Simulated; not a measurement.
The same calculation of C2H7FSi, SMILES CC[SiH2]F as a Python script and as an input file (unnamed code's Python interface).

`c2h7fsi_energy.py`
```python
import argparse

import dft as az

parser = argparse.ArgumentParser(description='Single point of C2H7FSi in a Gaussian basis.')
parser.add_argument('--basis-set', required=True, help='basis')
parser.add_argument('--functional', required=True, help='exchange-correlation functional')
args = parser.parse_args()


def main() -> None:
    molecule = (
        az.Crystal.molecule()
        .atom('C', (-0.677, 1.1522, 0.2664))
        .atom('C', (-0.1862, -0.1761, 0.6372))
        .atom('Si', (0.7949, -1.0349, -0.6851))
        .atom('F', (-0.0264, -1.2384, -1.9656))
        .atom('H', (-1.3847, 1.1286, -0.6345))
        .atom('H', (-1.3013, 1.6361, 1.083))
        .atom('H', (0.111, 1.8979, 0.02))
        .atom('H', (0.471, -0.0485, 1.5323))
        .atom('H', (-1.0211, -0.8018, 0.9533))
        .atom('H', (2.0067, -0.2119, -1.0256))
        .atom('H', (1.2785, -2.3602, -0.1609))
    )

    job = (
        molecule.calculation()
        .basis(gaussian=args.basis_set)
        .functional(args.functional)
    )
    res = job.run(threads=1, pin='off')
    data = res.report

    print('reference energy %16.6f eV' % data['reference_energy_ev'])
    print('total energy     %16.6f eV' % data['free_energy_ev'])
    print('occupied (up, down):', data['n_occupied'], ' virtual:', data['n_virtual'], ' frozen:', data['n_frozen'])

    field = data['mean_field']
    print('<S^2> =', round(abs(field['state']['spin_squared']), 4), ' relativity:', field['relativity'])
    print('passes:', field['passes'])
    if 'symmetry' in field:
        print('occupied orbitals by irrep:', field['symmetry']['occupied'])


if __name__ == '__main__':
    main()
```

```console
$ python c2h7fsi_energy.py --basis-set pcseg-2 --functional pbe
reference energy    -12776.854296 eV
total energy        -12776.854296 eV
occupied (up, down): [21, 21]  virtual: [201, 201]  frozen: 0
<S^2> = 0.0  relativity: none
passes: {'evaluations': 15, 'products': 12}
occupied orbitals by irrep: [{'A': 21}, {'A': 21}]
```

`input.yaml`:
```yaml
crystal:
  periodic: [false, false, false]
  atoms:
    - { symbol: C, position_ang: [-0.677, 1.1522, 0.2664] }
    - { symbol: C, position_ang: [-0.1862, -0.1761, 0.6372] }
    - { symbol: Si, position_ang: [0.7949, -1.0349, -0.6851] }
    - { symbol: F, position_ang: [-0.0264, -1.2384, -1.9656] }
    - { symbol: H, position_ang: [-1.3847, 1.1286, -0.6345] }
    - { symbol: H, position_ang: [-1.3013, 1.6361, 1.083] }
    - { symbol: H, position_ang: [0.111, 1.8979, 0.02] }
    - { symbol: H, position_ang: [0.471, -0.0485, 1.5323] }
    - { symbol: H, position_ang: [-1.0211, -0.8018, 0.9533] }
    - { symbol: H, position_ang: [2.0067, -0.2119, -1.0256] }
    - { symbol: H, position_ang: [1.2785, -2.3602, -0.1609] }
basis:
  gaussian: { orbitals: pcseg-2 }
hamiltonian:
  xc: pbe
```

Launched from the shell:
```console
$ dft run input.yaml --threads 1 --pin off --max-ram 4096MiB --backend cpu --events-out ev --progress --plain --runs-dir out
Engine: dft, x86_64-unknown-linux-gnu
Functional definition: PBE
  parameter kappa = 0.804
  parameter beta = 0.06672455060314922
  exchange = pbe_x(kappa = kappa, mu = beta*pi^2/3)
  correlation = pbe_c(beta = beta)
1097 factors; their error is unknown
mean field evaluation 1: about -12762.6540 eV, gradient 8.0e1 eV
mean field evaluation 2: about -12729.7671 eV, gradient 1.3e2 eV
mean field evaluation 4: about -12776.8717 eV, gradient 3.9e0 eV
mean field evaluation 8: about -12776.8540 eV, gradient 4.2e-1 eV
mean field evaluation 16: about -12776.8542 eV, gradient 7.3e-5 eV
mean field -12776.85424183 eV, -469.5407329245 hartree, gradient 7.3e-5 eV, S^2 0.000000; 0 other end points of the search recorded, 0 dependent functions left out
reference -12776.85429566 eV, -469.5407349024 hartree; 21, 21 occupied and 201, 201 virtual orbitals, 1097 factors
Total energy: -12776.85429566 eV, -469.5407349024 hartree
```

Total energies depend on the basis set; only differences at equal settings carry meaning. The geometry is a force-field or estimated start, not a minimum of this method, and the basis set is short of its limit. Wall time of the script: 3.8 s on 1 thread of Intel(R) Xeon(R) Platinum 8488C (Sapphire Rapids) (shared host), peak memory 0.3 GiB.

(A comment or docstring line of the script was reworded after the run, the code is as it ran; lines on the test bed's own set-up are left out of the output.)
